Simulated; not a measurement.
# Si2Sn: one candidate of a structure search, part 3 of 3

Aim: relax a trial structure of Si2Sn and see where it ends.

DFT PBE, scalar-relativistic, plane waves, PAW.

### 4 Final relaxation

The end of the coarse run is made exact in the group found at a tolerance of 0.06 Å and reduced to its primitive cell.

The input, input.yaml:

```yaml
crystal:
  lattice:
    - [3.1419472568, 0.0, 0.0]
    - [-1.5709736284, 2.7210061417, 0.0]
    - [0.0, 0.0, 7.1193530556]
  atoms:
    - { symbol: Si, position: [0.3333333333, 0.6666666667, 0.6216588072] }
    - { symbol: Si, position: [0.6666666667, 0.3333333333, 0.3783411928] }
    - { symbol: Sn, position: [0.0, 0.0, 0.0] }
basis:
  ecutwfc: 420
kpoints:
  mp_grid: { grid: [18, 18, 8] }
hamiltonian:
  xc: pbe
scf:
  occupations: { method: gaussian, width: 0.1 }
output:
  forces: true
  stress: true
  eigenvalues: true
  write_density: true
  write_potential: true
  elf: true
  volumetric_format: npy
relax:
  adjacent_minimum: "off"
  f_tol: 0.01
  max_steps: 80
  cell: { stress_tol: 0.05 }
```

Started as:

```bash
dft run input.yaml --threads 1 --pin off --max-ram 2560MiB --backend cpu --events-out ev --progress --plain --runs-dir out
```

Log:

```text
Warning: RAYON_NUM_THREADS=1 ignored (pool sized by the plan → 1); use --threads N
Engine: dft, aarch64-unknown-linux-gnu
Pseudopotentials: kind: paw
Pseudopotential: Si, paw, valence charge 4, recommended cutoff 420 eV (normal), Si.paw
Pseudopotential: Sn, paw, valence charge 14, recommended cutoff 420 eV (normal), Sn.paw
Functional definition: PBE
  parameter kappa = 0.804
  parameter beta = 0.06672455060314922
  exchange = pbe_x(kappa = kappa, mu = beta*pi^2/3)
  correlation = pbe_c(beta = beta)
Crystal: 3 atoms, lattice volume = 60.865 Å³
Basis set: ecut = 420 eV, 1163 PW (Γ), exchange–correlation on 48×48×96 points (8 copies of the dense FFT grid, shifted against one another)
Bands: 15, of which v1, the nominal top of the filled ones, is band 11 counted from 1 (10 counted from 0)
Symmetry: 12 space group operations
Space group: P-3m1 (ITA 164), of the structure as read, at distance tolerance 3.9e-5 Å
k-points: 266 of 2592
Non-local potential: Si, projectors of the file, l = 0: 2, l = 1: 2, l = 2: 2
Non-local potential: Sn, projectors of the file, l = 0: 2, l = 1: 2, l = 2: 2, l = 3: 2
PAW form: soft (Blöchl's): semilocal exchange-correlation on the pseudo side does not see the compensation charge
PAW one-centre angular grid: Si, 110 points (default); XC on 64 Gauss nodes
PAW one-centre angular grid: Sn, 590 points (default); XC on 64 Gauss nodes
Initial density: superposition of atomic densities (neutral atoms: chi_scale 0, normalization atom), corrected by the library's trained network
Initial wavefunctions: pseudopotential atomic-orbital guess
Functional: x = pbe(κ = 0.804, μ = 0.2195149727645171), c = pbe(β = 0.06672455060314922)
SCF iter   1: F=—  HF=-7294.314793 eV  |F-HF|=—  |Δ(HF+E_count)|=         —  Δρ=2.21e-3  dr2=1.97e-3  ethr=1.77e-3  ⟨swp⟩=5.9  Hψ=24057  notcnv=0
preconditioner: auto → none  [metal: Δε(μ)=0.016 eV  Ē_g=15.222 eV  σ=0.100 eV  W_gap=0.09  n_scr=4 (ndim 8)  ℏωp=22.3 eV  f_vac=0.000  D(μ)=1.28/eV (n_scr^D=4)  sad-step TF]
SCF iter   2: F=—  HF=-7294.314589 eV  |F-HF|=—  |Δ(HF+E_count)|=   2.04e-4  Δρ=1.27e-3  dr2=6.14e-4  ethr=8.97e-6  ⟨swp⟩=2.0  Hψ=8864  notcnv=0
SCF iter   3: F=—  HF=-7294.314858 eV  |F-HF|=—  |Δ(HF+E_count)|=   2.69e-4  Δρ=4.26e-4  dr2=1.34e-4  ethr=2.79e-6  ⟨swp⟩=2.2  Hψ=6804  notcnv=0
SCF iter   4: F=—  HF=-7294.314818 eV  |F-HF|=—  |Δ(HF+E_count)|=   3.99e-5  Δρ=1.26e-4  dr2=8.24e-6  ethr=6.10e-7  ⟨swp⟩=2.0  Hψ=5661  notcnv=0
SCF iter   5: F=—  HF=-7294.314828 eV  |F-HF|=—  |Δ(HF+E_count)|=   9.62e-6  Δρ=3.46e-5  dr2=9.09e-7  ethr=3.74e-8  ⟨swp⟩=2.5  Hψ=6170  notcnv=0
SCF iter   6: F=—  HF=-7294.314828 eV  |F-HF|=—  |Δ(HF+E_count)|=   4.04e-8  Δρ=7.31e-6  dr2=1.31e-7  ethr=4.13e-9  ⟨swp⟩=2.0  Hψ=6775  notcnv=0
SCF iter   7: F=-7294.314828 eV  HF=-7294.314828 eV  |F-HF|=7.85e-9  |Δ(HF+E_count)|=   1.39e-8  Δρ=3.97e-6  dr2=7.62e-9  ethr=4.55e-10  ⟨swp⟩=9.4  Hψ=24285  notcnv=0
SCF 1 converged in 7 iterations: F = -7294.314828 eV  dr2 = 7.62e-9
relax step   1: F+E_penalty+E_count = -7294.31482774 eV  Δ(F+E_penalty+E_count) = +0.000e0 eV  max|allowed force component| = 1.636e-2 eV/Å  Δτ_max = 0.0000 Å  P = +0.588 GPa  Ω = 60.865 Å³  (7 SCF iters, dr2 threshold 1.00e-7 eV, accepted)
Crystal: 3 atoms, lattice volume = 61.940 Å³
Basis set: ecut = 420 eV, 1199 PW (Γ), exchange–correlation on 48×48×96 points (8 copies of the dense FFT grid, shifted against one another)
Initial density: handed on by an earlier stage of this run
Initial wavefunctions: those handed on with the density
iter 1 solved again at ethr=4.96e-6 eV; its pass at ethr=3.10e-3 eV (dr2=1.09e-3 eV) is discarded
SCF iter   1: F=—  HF=-7294.330869 eV  |F-HF|=—  |Δ(HF+E_count)|=         —  Δρ=1.37e-3  dr2=1.18e-3  ethr=4.96e-6  ⟨swp⟩=2.3  Hψ=29823  notcnv=0
preconditioner: auto → Kerker (q_TF=auto, 2.296 Å⁻¹)  [metal: Δε(μ)=0.004 eV  Ē_g=15.129 eV  σ=0.100 eV  W_gap=0.02  n_scr=10 (ndim 8)  ℏωp=22.1 eV  f_vac=0.000  D(μ)=1.74/eV (n_scr^D=4)]
SCF iter   2: F=—  HF=-7294.330838 eV  |F-HF|=—  |Δ(HF+E_count)|=   3.01e-5  Δρ=8.97e-4  dr2=4.97e-4  ethr=4.96e-6  ⟨swp⟩=1.0  Hψ=3990  notcnv=0
SCF iter   3: F=—  HF=-7294.330820 eV  |F-HF|=—  |Δ(HF+E_count)|=   1.84e-5  Δρ=6.70e-5  dr2=3.25e-6  ethr=2.26e-6  ⟨swp⟩=2.0  Hψ=5173  notcnv=0
SCF iter   4: F=—  HF=-7294.330827 eV  |F-HF|=—  |Δ(HF+E_count)|=   7.44e-6  Δρ=2.01e-5  dr2=2.53e-7  ethr=1.36e-9  ⟨swp⟩=11.6  Hψ=33780  notcnv=0
SCF iter   5: F=-7294.330827 eV  HF=-7294.330828 eV  |F-HF|=1.25e-8  |Δ(HF+E_count)|=   3.12e-8  Δρ=5.10e-6  dr2=2.70e-8  ethr=1.15e-9  ⟨swp⟩=6.8  Hψ=25526  notcnv=0
SCF 2 converged in 5 iterations: F = -7294.330827 eV  dr2 = 2.70e-8
relax step   2: F+E_penalty+E_count = -7294.33082750 eV  Δ(F+E_penalty+E_count) = -1.600e-2 eV  max|allowed force component| = 4.708e-2 eV/Å  Δτ_max = 0.0010 Å  P = -0.603 GPa  Ω = 61.940 Å³  energy of the carried Pulay correction = -1.988e-4 eV  (5 SCF iters, dr2 threshold 3.00e-7 eV, accepted)
Crystal: 3 atoms, lattice volume = 60.755 Å³
iter 1 solved again at ethr=2.22e-5 eV; its pass at ethr=3.10e-3 eV (dr2=4.89e-3 eV) is discarded
SCF iter   1: F=—  HF=-7294.336938 eV  |F-HF|=—  |Δ(HF+E_count)|=         —  Δρ=1.50e-3  dr2=4.91e-3  ethr=2.22e-5  ⟨swp⟩=1.0  Hψ=28945  notcnv=0
preconditioner: auto → Kerker (q_TF=auto, 2.303 Å⁻¹)  [metal: Δε(μ)=0.009 eV  Ē_g=15.147 eV  σ=0.100 eV  W_gap=0.05  n_scr=10 (ndim 8)  ℏωp=22.3 eV  f_vac=0.000  D(μ)=1.73/eV (n_scr^D=10)]
SCF iter   2: F=—  HF=-7294.336454 eV  |F-HF|=—  |Δ(HF+E_count)|=   4.84e-4  Δρ=8.85e-4  dr2=1.38e-3  ethr=2.22e-5  ⟨swp⟩=1.0  Hψ=3990  notcnv=0
SCF iter   3: F=—  HF=-7294.336270 eV  |F-HF|=—  |Δ(HF+E_count)|=   1.84e-4  Δρ=1.53e-4  dr2=1.83e-5  ethr=6.29e-6  ⟨swp⟩=1.3  Hψ=4125  notcnv=0
SCF iter   4: F=—  HF=-7294.336270 eV  |F-HF|=—  |Δ(HF+E_count)|=   7.42e-7  Δρ=3.87e-5  dr2=1.64e-6  ethr=8.31e-8  ⟨swp⟩=2.9  Hψ=7274  notcnv=0
SCF iter   5: F=-7294.336270 eV  HF=-7294.336270 eV  |F-HF|=1.08e-9  |Δ(HF+E_count)|=   4.27e-7  Δρ=6.00e-6  dr2=2.01e-8  ethr=1.36e-9  ⟨swp⟩=11.3  Hψ=31781  notcnv=0
SCF 3 converged in 5 iterations: F = -7294.336270 eV  dr2 = 2.01e-8
relax step   3: F+E_penalty+E_count = -7294.33626987 eV  Δ(F+E_penalty+E_count) = -5.442e-3 eV  max|allowed force component| = 1.326e-1 eV/Å  Δτ_max = 0.0141 Å  P = +0.334 GPa  Ω = 60.755 Å³  energy of the carried Pulay correction = +2.051e-5 eV  (5 SCF iters, dr2 threshold 3.00e-7 eV, accepted)
[... from here on, the SCF cycles and remarks between the steps are left out ...]
relax step   4: F+E_penalty+E_count = -7294.34417167 eV  Δ(F+E_penalty+E_count) = -7.902e-3 eV  max|allowed force component| = 1.815e-1 eV/Å  Δτ_max = 0.0073 Å  P = +0.375 GPa  Ω = 60.874 Å³  energy of the carried Pulay correction = -1.638e-6 eV  (5 SCF iters, dr2 threshold 3.00e-7 eV, accepted)
relax step   5: F+E_penalty+E_count = -7294.44436516 eV  Δ(F+E_penalty+E_count) = -1.002e-1 eV  max|allowed force component| = 2.243e-1 eV/Å  Δτ_max = 0.0499 Å  P = +0.082 GPa  Ω = 62.093 Å³  energy of the carried Pulay correction = -2.268e-4 eV  (6 SCF iters, dr2 threshold 3.00e-7 eV, accepted)
relax step   6: F+E_penalty+E_count = -7294.60068115 eV  Δ(F+E_penalty+E_count) = -1.563e-1 eV  max|allowed force component| = 3.426e-1 eV/Å  Δτ_max = 0.0087 Å  P = +0.655 GPa  Ω = 61.487 Å³  energy of the carried Pulay correction = -1.154e-4 eV  (6 SCF iters, dr2 threshold 3.00e-7 eV, accepted)
relax step   7: F+E_penalty+E_count = -7294.80095406 eV  Δ(F+E_penalty+E_count) = -2.003e-1 eV  max|allowed force component| = 2.473e-1 eV/Å  Δτ_max = 0.0200 Å  P = +1.680 GPa  Ω = 60.907 Å³  energy of the carried Pulay correction = -7.786e-6 eV  (6 SCF iters, dr2 threshold 3.00e-7 eV, accepted)
relax step   8: F+E_penalty+E_count = -7295.00366956 eV  Δ(F+E_penalty+E_count) = -2.027e-1 eV  max|allowed force component| = 1.920e-1 eV/Å  Δτ_max = 0.0319 Å  P = +1.545 GPa  Ω = 61.024 Å³  energy of the carried Pulay correction = -2.960e-5 eV  (6 SCF iters, dr2 threshold 3.00e-7 eV, accepted)
relax step   9: F+E_penalty+E_count = -7295.08268274 eV  Δ(F+E_penalty+E_count) = -7.901e-2 eV  max|allowed force component| = 8.939e-2 eV/Å  Δτ_max = 0.0473 Å  P = +0.801 GPa  Ω = 61.440 Å³  energy of the carried Pulay correction = -1.067e-4 eV  (6 SCF iters, dr2 threshold 3.00e-7 eV, accepted)
relax step  10: F+E_penalty+E_count = -7295.08506054 eV  Δ(F+E_penalty+E_count) = -2.378e-3 eV  max|allowed force component| = 8.767e-2 eV/Å  Δτ_max = 0.0165 Å  P = -0.585 GPa  Ω = 62.426 Å³  energy of the carried Pulay correction = -2.876e-4 eV  (5 SCF iters, dr2 threshold 3.00e-7 eV, accepted)
relax step  11: F+E_penalty+E_count = -7295.08638779 eV  Δ(F+E_penalty+E_count) = -1.327e-3 eV  max|allowed force component| = 1.346e-2 eV/Å  Δτ_max = 0.0082 Å  P = -0.036 GPa  Ω = 62.084 Å³  energy of the carried Pulay correction = -2.253e-4 eV  (4 SCF iters, dr2 threshold 3.00e-7 eV, accepted)
relax step  12: F+E_penalty+E_count = -7295.08646032 eV  Δ(F+E_penalty+E_count) = -7.253e-5 eV  max|allowed force component| = 5.989e-3 eV/Å  Δτ_max = 0.0014 Å  P = +0.008 GPa  Ω = 62.084 Å³  energy of the carried Pulay correction = -2.252e-4 eV  (4 SCF iters, dr2 threshold 1.89e-8 eV, accepted)
relax step  13: F+E_penalty+E_count = -7295.11183851 eV  Δ(F+E_penalty+E_count) = -2.538e-2 eV  max|allowed force component| = 7.546e-3 eV/Å  Δτ_max = 0.0000 Å  P = +0.486 GPa  Ω = 62.084 Å³  stress off target by 7.32e-1 GPa  SCF on the basis re-selected at this cell (its energy is not comparable with the rows above)  (6 SCF iters)
relax step  14: F+E_penalty+E_count = -7295.11354838 eV  Δ(F+E_penalty+E_count) = -1.710e-3 eV  max|allowed force component| = 1.155e-2 eV/Å  Δτ_max = 0.0063 Å  P = +0.010 GPa  Ω = 62.516 Å³  energy of the carried Pulay correction = -8.521e-5 eV  (5 SCF iters, dr2 threshold 3.00e-7 eV, accepted)
relax step  15: F+E_penalty+E_count = -7295.11359769 eV  Δ(F+E_penalty+E_count) = -4.931e-5 eV  max|allowed force component| = 2.544e-4 eV/Å  Δτ_max = 0.0024 Å  P = -0.006 GPa  Ω = 62.490 Å³  energy of the carried Pulay correction = -7.891e-5 eV  (4 SCF iters, dr2 threshold 8.33e-9 eV, accepted)
iter 1 solved again at ethr=3.00e-7 eV; its pass at ethr=3.10e-3 eV (dr2=6.59e-5 eV) is discarded
SCF iter   1: F=—  HF=-7295.113702 eV  |F-HF|=—  |Δ(HF+E_count)|=         —  Δρ=1.04e-5  dr2=1.69e-8  ethr=3.00e-7  ⟨swp⟩=3.2  Hψ=34833  notcnv=0
eigensolver tolerance schedule: the retry pair's looser diagonalisation over-reported the residual by 3894.10 of it (diagonalisation noise at 0.60 of the residual, at the tolerance the schedule requests for it); recorded, not acted on — ethr = c·dr2/N_el stays at c = 1.0e-1
SCF iter   2: F=—  HF=-7295.113682 eV  |F-HF|=—  |Δ(HF+E_count)|=   2.01e-5  Δρ=5.60e-6  dr2=5.22e-9  ethr=7.69e-11  ⟨swp⟩=3.6  Hψ=9420  notcnv=0
SCF iter   3: F=—  HF=-7295.113682 eV  |F-HF|=—  |Δ(HF+E_count)|=   1.85e-8  Δρ=1.64e-6  dr2=1.04e-9  ethr=2.37e-11  ⟨swp⟩=2.4  Hψ=5797  notcnv=0
SCF iter   4: F=—  HF=-7295.113682 eV  |F-HF|=—  |Δ(HF+E_count)|=   1.15e-9  Δρ=4.31e-7  dr2=1.69e-10  ethr=4.73e-12  ⟨swp⟩=2.1  Hψ=5290  notcnv=0
SCF iter   5: F=-7295.113682 eV  HF=-7295.113682 eV  |F-HF|=7.28e-12  |Δ(HF+E_count)|=  6.00e-11  Δρ=1.26e-7  dr2=1.32e-11  ethr=1.00e-12  ⟨swp⟩=5.0  Hψ=18848  notcnv=0
SCF 16 converged in 5 iterations: F = -7295.113682 eV  dr2 = 1.32e-11
relax step  16: F+E_penalty+E_count = -7295.11368238 eV  Δ(F+E_penalty+E_count) = -8.469e-5 eV  max|allowed force component| = 2.635e-4 eV/Å  Δτ_max = 0.0000 Å  P = -0.006 GPa  Ω = 62.490 Å³  stress off target by 6.39e-3 GPa  SCF on the basis re-selected at this cell (its energy is not comparable with the rows above)  (5 SCF iters)
basis re-selected at this cell: Δ(F+E_penalty+E_count) = -8.469e-5 eV, ΔP = -0.000 GPa vs the last step (what re-selecting the basis moved, of the pressure what is left beyond the Pulay correction that the steps carried, after the strain that the cell walked since its last selection, with what the two solves' SCF thresholds leave and, on support functions, any second-order correction that the steps lacked; it is no measure of the basis error at this ecutwfc). This SCF's stress stands 6.39e-3 GPa from its target on what of the cell is left free (relax.cell.stress_tol is 5.00e-2 GPa) and its largest allowed force component is 2.63e-4 eV/Å (relax.f_tol is 1.00e-2 eV/Å): within both
SCF converged after 5 iterations
Free energy (F): -7295.113682 eV
Harris-Foulkes:  -7295.113682 eV  (|F-HF|=7.28e-12)
Internal energy: -7295.106575 eV  (E = F + TS)
E sigma→0 (E₀):  -7295.110129 eV
Entropy (-TS):   -0.007108 eV (-2.369 meV/atom)
Fermi energy:    9.132173 eV
--- Per-component energies (eV) ---
  E_band       = -74.145247
  E_kinetic    = 265.645252
  E_local      = -1088.167054  (includes V_loc(G=0)·N_el)
  E_nonlocal   = 18.947999
  E_hartree    = 638.427973
  E_xc         = -493.172431
  E_vxc        = -189.711962  (∫ρ·V_xc dr)
  E_paw        = -5160.108903  (= ΣΔE_a)
  E_vpaw       = -357.715461  (= ΣTr[D̂ρ^β])
  E_aug_tail   = 0.000012  (compensation charges beyond the density's cutoff)
  E_ewald      = -1476.679423
  E_smearing   = -0.007108  (= −TS)
  E_closure    = 0.000000  (closes the sum)
  Σ components = -7295.113682   (vs F -7295.113682, Δ=0.00e0)
--- Forces (eV/Å), atoms counted from 1 ---
  atom   1  Si    -0.00000000     0.00000000    -0.00026348
  atom   2  Si     0.00000000     0.00000000     0.00026348
  atom   3  Sn     0.00000000    -0.00000000     0.00000000
  max |Σ_I F_I| component: 5.42e-20 eV/Å
--- Stress (GPa, compression-positive) ---
       -0.006393      -0.000000       0.000000
       -0.000000      -0.006393       0.000000
        0.000000       0.000000      -0.006177
  P = ⅓ Tr σ = -0.0063 GPa (-0.063 kbar)
--- Band table (eV; the first three rows and the last of 266) ---
  k-point 0: bands = ["-12.4308", "-12.4308", "-12.4137", "-12.3944", "-12.3944", "-3.0427", "2.3930", "3.3045", "8.7056", "8.7056", "10.6280", "10.6280", "11.5257", "13.3915", "15.6449"]
  k-point 1: bands = ["-12.4307", "-12.4307", "-12.4132", "-12.3945", "-12.3945", "-2.9654", "1.5035", "4.3520", "8.7117", "8.7117", "10.7281", "10.7281", "11.5620", "13.2488", "15.0435"]
  k-point 2: bands = ["-12.4307", "-12.4307", "-12.4121", "-12.3947", "-12.3947", "-2.7427", "0.4543", "5.8766", "8.7269", "8.7269", "11.0225", "11.0225", "11.6119", "12.6045", "14.0449"]
  k-point 265: bands = ["-12.4216", "-12.4216", "-12.4005", "-12.4005", "-12.3805", "1.4807", "1.4807", "2.6943", "3.9381", "5.0773", "5.0773", "12.6772", "13.5546", "13.5546", "15.3576"]
--- Relaxed structure (14 steps of the walk, 14 accepted, 2 SCFs on fresh bases) ---
  F+E_penalty+E_count = -7295.11368238 eV   max|allowed force component| = 2.635e-4 eV/Å   (the final SCF, on the basis selected at the relaxed cell)
  cell:  # Å, volume = 62.4900 Å³
    - [3.770882505722011, -4.2304096307543334e-34, -2.0243617003385762e-17]
    - [-1.8854412528610054, 3.2656800446415803, 1.0121808501692881e-17]
    - [-4.587010690856867e-17, -9.271991080407807e-32, 5.074503930014271]
  atoms:
    - { symbol: Si, position: [0.3333333333333333, 0.6666666666666666, 0.6009893679696031] }
    - { symbol: Si, position: [0.6666666666666666, 0.3333333333333333, 0.39901063203039716] }
    - { symbol: Sn, position: [3.889423474130062e-34, -4.2762956573060565e-34, 8.122102586331182e-20] }
```

It took 4.3 min on 1 thread of Arm Neoverse V1, shared host; peak memory 0.51 GiB.

Step by step:

| step | energy from step 1 (eV/cell) | largest force component (eV/Å) | pressure (GPa) | volume (Å³) |
| --- | --- | --- | --- | --- |
| 1 | 0.0000 | 0.0164 | 0.59 | 60.87 |
| 2 | -0.0160 | 0.0471 | -0.60 | 61.94 |
| 3 | -0.0214 | 0.1326 | 0.33 | 60.76 |
| 4 | -0.0293 | 0.1815 | 0.37 | 60.87 |
| 5 | -0.1295 | 0.2243 | 0.08 | 62.09 |
| 6 | -0.2859 | 0.3426 | 0.65 | 61.49 |
| 7 | -0.4861 | 0.2473 | 1.68 | 60.91 |
| 8 | -0.6888 | 0.1920 | 1.54 | 61.02 |
| 9 | -0.7679 | 0.0894 | 0.80 | 61.44 |
| 10 | -0.7702 | 0.0877 | -0.58 | 62.43 |
| 11 | -0.7716 | 0.0135 | -0.04 | 62.08 |
| 12 | -0.7716 | 0.0060 | 0.01 | 62.08 |
| 13 | -0.7970 | 0.0075 | 0.49 | 62.08 |
| 14 | -0.7987 | 0.0115 | 0.01 | 62.52 |
| 15 | -0.7988 | 0.0003 | -0.01 | 62.49 |
| 16 | -0.7989 | 0.0003 | -0.01 | 62.49 |

Step 1 is the start. Steps 13, 16 each repeat the geometry before them on a plane-wave basis chosen anew, so the energy can jump there without any move.

|  | before | after | change |
| --- | --- | --- | --- |
| a (Å) | 3.142 | 3.771 | +20.0 % |
| b (Å) | 3.142 | 3.771 | +20.0 % |
| c (Å) | 7.119 | 5.075 | -28.7 % |
| volume (Å³/atom) | 20.29 | 20.83 | +2.7 % |
| shortest distance (Å) | 2.508 | 2.406 | -4.1 % |
| space group (0.01 Å) | P-3m1 | P-3m1 | same |

Forces and stress were held to the start's 12 operations: a distortion of lower symmetry was not tested.

Density in a lattice plane of the grid's cell (edges 3.77 and 5.07 Å, at 0.333 of the third edge), which holds Si.

Ten even steps from '0' (0.04 e/Å³) to '9' (0.42 e/Å³):
```
467875421100000112
356665321000000012
345554321000000012
334443221000000012
334443321100000112
344444322111111122
445554443333233334
555555555555555555
655555677887778876
654445689986568998
644344689963236998
533233579851015897
432223468853235886
321112357876668875
321112345788888754
322222334566766543
333333333334444333
345554332222222223
457765432111111123
468876432100000123
```
Columns run along the first of these edges and rows up along the second, over one cell in 18 and 20 even steps from the bottom left corner. Atoms in the plane (fractional): Si at (0.67, 0.40).

ELF in the same plane.

Ten even steps from ' ' (0.05) to '@' (0.80):
```
----------------::....      ....::--
----========----::..          ..::--
==============--....          ....--
==++++++++++==--....            ..--
==++******++==--::..          ..::--
++**********++==--::::........::--==
****************++====------====++**
####******##########**++++++**######
%%##******##%%@@@@%%##++++++##%%@@@@
@@##******##@@@@@@%%**==--==**@@@@@@
%%##++==++##%%@@@@##++------++##@@@@
##++==--==++##%%%%**====++====**%%@@
**==::::::==**%%%%**==========**%%%%
++--::..::--++##%%%%##**++**##%%%%##
==--::::::--==**%%@@@@@@@@@@@@@@%%**
==----::----==++##%%@@@@@@@@@@%%##++
==----------====++**##%%%%%%##**++==
--------------======++++++++++====--
------------------------------------
----------------::::..........::::--
```
Columns run along the first of these edges and rows up along the second, over one cell in 18 and 20 even steps from the bottom left corner. Atoms in the plane (fractional): Si at (0.67, 0.40).

Both are smooth fields of the valence electrons: close to the nuclei they are not physical.

Maxima of ELF outside the ion cores: 0.91 on the Si–Si line, 1.2 Å from Si; 0.79 in the shell around Si, 0.9 Å from Si.

### 5 Relaxing again on a mesh for the new cell

The input, input.yaml:

```yaml
crystal:
  lattice:
    - [3.7708825057, 0.0, 0.0]
    - [-1.8854412529, 3.2656800446, 0.0]
    - [0.0, 0.0, 5.07450393]
  atoms:
    - { symbol: Si, position: [0.3333333333, 0.6666666667, 0.600989368] }
    - { symbol: Si, position: [0.6666666667, 0.3333333333, 0.399010632] }
    - { symbol: Sn, position: [0.0, 0.0, 0.0] }
basis:
  ecutwfc: 420
kpoints:
  mp_grid: { grid: [12, 12, 10] }
hamiltonian:
  xc: pbe
scf:
  occupations: { method: gaussian, width: 0.1 }
output:
  forces: true
  stress: true
  eigenvalues: true
relax:
  adjacent_minimum: "off"
  f_tol: 0.01
  max_steps: 80
  cell: { stress_tol: 0.05 }
```

Started as:

```bash
dft run input.yaml --threads 1 --pin off --max-ram 2560MiB --backend cpu --events-out ev --progress --plain --runs-dir out
```

Log, cut to the lines that bear on the results:

```text
Warning: RAYON_NUM_THREADS=1 ignored (pool sized by the plan → 1); use --threads N
[...]
[... 4 set-up lines as earlier in the session ...]
[...]
Crystal: 3 atoms, lattice volume = 62.490 Å³
[...]
  cell:  # Å, volume = 62.4342 Å³
    - [3.7812034244345387, 2.8946549507329446e-11, -3.6804955309617275e-19]
    - [-1.8906017122423378, 3.2746182224225504, 6.19432072789919e-19]
    - [-4.952869522781758e-19, 6.765745589692273e-19, 5.042332869216083]
  atoms:
    - { symbol: Si, position: [0.3333333333333333, 0.6666666666666666, 0.6008896549859081] }
    - { symbol: Si, position: [0.6666666666666666, 0.3333333333333333, 0.3991103450140919] }
    - { symbol: Sn, position: [-2.273080468050071e-35, -1.1057784584975382e-35, -2.8487570737724077e-20] }
```

It took 38 s on 1 thread of Arm Neoverse V1, shared host; peak memory 0.43 GiB.

The steps of the relaxation:

| step | E - E(step 1) (eV/cell) | largest force component (eV/Å) | pressure (GPa) | volume (Å³) |
| --- | --- | --- | --- | --- |
| 1 | 0.0000 | 0.0057 | 0.02 | 62.49 |
| 2 | -0.0006 | 0.0145 | 0.01 | 62.48 |
| 3 | -0.0007 | 0.0065 | 0.02 | 62.43 |
| 4 | -0.0007 | 0.0065 | 0.02 | 62.43 |

Step 1 is the start. Step 4 repeats the geometry before it on a plane-wave basis chosen anew for that cell, so its energy need not be comparable with the rows above.

|  | before | after | change |
| --- | --- | --- | --- |
| a (Å) | 3.771 | 3.781 | +0.3 % |
| b (Å) | 3.771 | 3.781 | +0.3 % |
| c (Å) | 5.075 | 5.042 | -0.6 % |
| volume (Å³/atom) | 20.83 | 20.81 | -0.1 % |
| shortest distance (Å) | 2.406 | 2.409 | +0.1 % |
| space group (0.01 Å) | P-3m1 | P-3m1 | same |

Forces and stress were held to the start's 12 operations: a distortion of lower symmetry was not tested.

### 6 Summary of results

This closing draws on all 3 parts. Changes of volume or cell count from the first structure of part 1.

| quantity | value |
| --- | --- |
| symmetry at the end (tolerance 0.05 Å) | space group P-3m1 (No. 164) |
| conventional cell | a = 3.781 Å, b = 3.781 Å, c = 5.042 Å, α = 90.00°, β = 90.00°, γ = 120.00° |
| volume | 20.81 Å³/atom |
| energy over the elements, grey Sn | +0.24 eV/atom |
| gap on the mesh | none (metal) |

In words: The space group P-3m1 (No. 164) is kept, and the volume per atom grows by 6.8 % from the first guess. The formation energy is positive, so the separate elements lie lower. No finished test with a distortion of lower symmetry is shown, so the end may be a saddle point.
